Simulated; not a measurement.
**One input on several machines: MP2, C16H34 (alkane series)**

Program: an electronic-structure code. No other job shared the machine, and each run was timed once from launch to exit. Hardware: an Arm Neoverse N1 node (56 of its 64 cores, memory capped at 64 GiB); a node with four NVIDIA GB300 Max-Q cards and 144 Grace (Neoverse V2) cores; a node with four NVIDIA GB200 cards and 144 Grace (Neoverse V2) cores; a node with eight NVIDIA H100 80GB cards and 96 AMD EPYC 7R13 cores; an Intel Xeon 6975P-C node (Granite Rapids, 96 cores, 192 hardware threads, 360 GiB). Times and memory are rounded to two significant figures, and ratios are formed from the unrounded values. A row is a single run, so small differences between rows aren't established. System services beside the runs took up to 5 cores (rounded up). Runs with a thread on every core shared the cores with them. Precision is the program's default, which can work at lower precision in parts of a run. Card memory is the largest of readings taken every 0.4 s, so short peaks can be missed, and it isn't given for runs under about 3 s. It shows what a run took, which needn't be the least that it can run in: the program holds more work at once where threads and free memory allow. The program fits or factors the two-electron integrals of a Gaussian basis by default. It has two schemes, and a run can build a set of factors by either or by both: the log gives each set's size, with a bound on the integrals' error for one scheme and none for the other.

Commands are shown without the flags for output files and display.

* atoms: 50
* electrons: 130
* basis: aug-cc-pvdz
* basis functions: 674
* integral factors (in one run; the count can differ a little by machine): 6662 (error up to 6.9e-4 eV)

Input:

```yaml
crystal:
  periodic: [false, false, false]
  atoms:
    - { symbol: C, position_ang: [0.0000, 0.0000, 0.0000] }
    - { symbol: H, position_ang: [0.0000, -0.6351, 0.8924] }
    - { symbol: H, position_ang: [0.0000, -0.6351, -0.8924] }
    # ... 46 more atoms, left out here ...
    - { symbol: H, position_ang: [20.0508, 0.2401, 0.0000] }
basis:
  gaussian: { orbitals: aug-cc-pvdz }
correlation: { method: mp2 }
```

| machine share | command | wall time | stage clocks | of them the mean-field stage | outside them | CPU time | SCF iterations | threads | host memory (GiB) | fullest card (GiB) | remarks |
| --- | --- | --- | --- | --- | --- | --- | --- | --- | --- | --- | --- |
| 1 × GB300 | dft run input.yaml --backend cuda --devices 1 | 8.2 s | 7.5 s | 7.0 s | 0.69 s | 2.5 min | 13 | 144 | 1.1 | 15 |  |
| 1 × H100 | dft run input.yaml --backend cuda --devices 1 | 4.1 s | 2.9 s | 2.7 s | 1.2 s | 62 s | 13 | 96 | 1.6 | 14 |  |
| 56 threads, Neoverse N1 | taskset -c 8-63 dft run input.yaml --backend cpu --max-ram 64GiB | 28 s | 28 s | 21 s | 0.24 s | 24 min | 13 | 56 | 10 |  |  |
| 96 threads, Xeon 6975P-C | dft run input.yaml --threads 96 --backend cpu | 11 s | 11 s | 9.4 s | 0.13 s | 15 min | 13 | 96 | 10 |  | workers unbound |

The stage clocks are the program's own, summed: the mean-field stage and the correlated steps. The mean-field stage is one clock over all work up to the reference state: integrals, SCF, tests for a lower state where a run makes them, the wait for a card to open. The correlated steps include the solver's set-up. Outside lie the rest of start-up and exit.

SCF iterations count the mean-field evaluations that the program logged over all starts and steps, those after a first convergence included. Correlated methods freeze the cores.

«workers unbound»: the program didn't bind its workers to cores in this run.

The logs of these runs don't tell the arithmetic, which the program chooses by machine, so the machines needn't compute or store alike.

The runs on cards also kept host threads busy (see the CPU time), so differences between cards can come from their hosts too.

Among these rows the slowest by wall time (56 threads, Neoverse N1) takes 6.9 times as long as the fastest (1 × H100). Up to 29 % of a wall time lies outside the stage clocks (1 × H100), so the wall times show the speed at the clocked work only in part. On the stage clocks alone the slowest (56 threads, Neoverse N1) takes 9.7 times as long as the fastest (1 × H100). In 4 of these rows the mean-field stage takes more than half of the clocked time, so the order isn't that of the correlated steps alone.

The gap on the stage clocks between 1 × GB300 and 1 × H100 (7.5 s against 2.9 s) wasn't traced.

Task: How long does the same input take on 1 × GB200 (dft run input.yaml --backend cuda --devices 1)?

Result: 3.8 s, in 13 SCF iterations, about 9 % less than the time on 1 × H100; peak host memory 0.91 GiB, 13 GiB on the fullest card. Of the wall time 3.1 s is on the stage clocks and 0.69 s outside. On the stage clocks alone it is 1.1 times that on 1 × H100 (3.1 s against 2.9 s). The mean-field stage takes 2.8 s, the correlated steps 0.25 s (against 0.23 s). The mean-field stage holds the wait for the card to open, which has no clock of its own, so a stage this short says little about the card's speed.
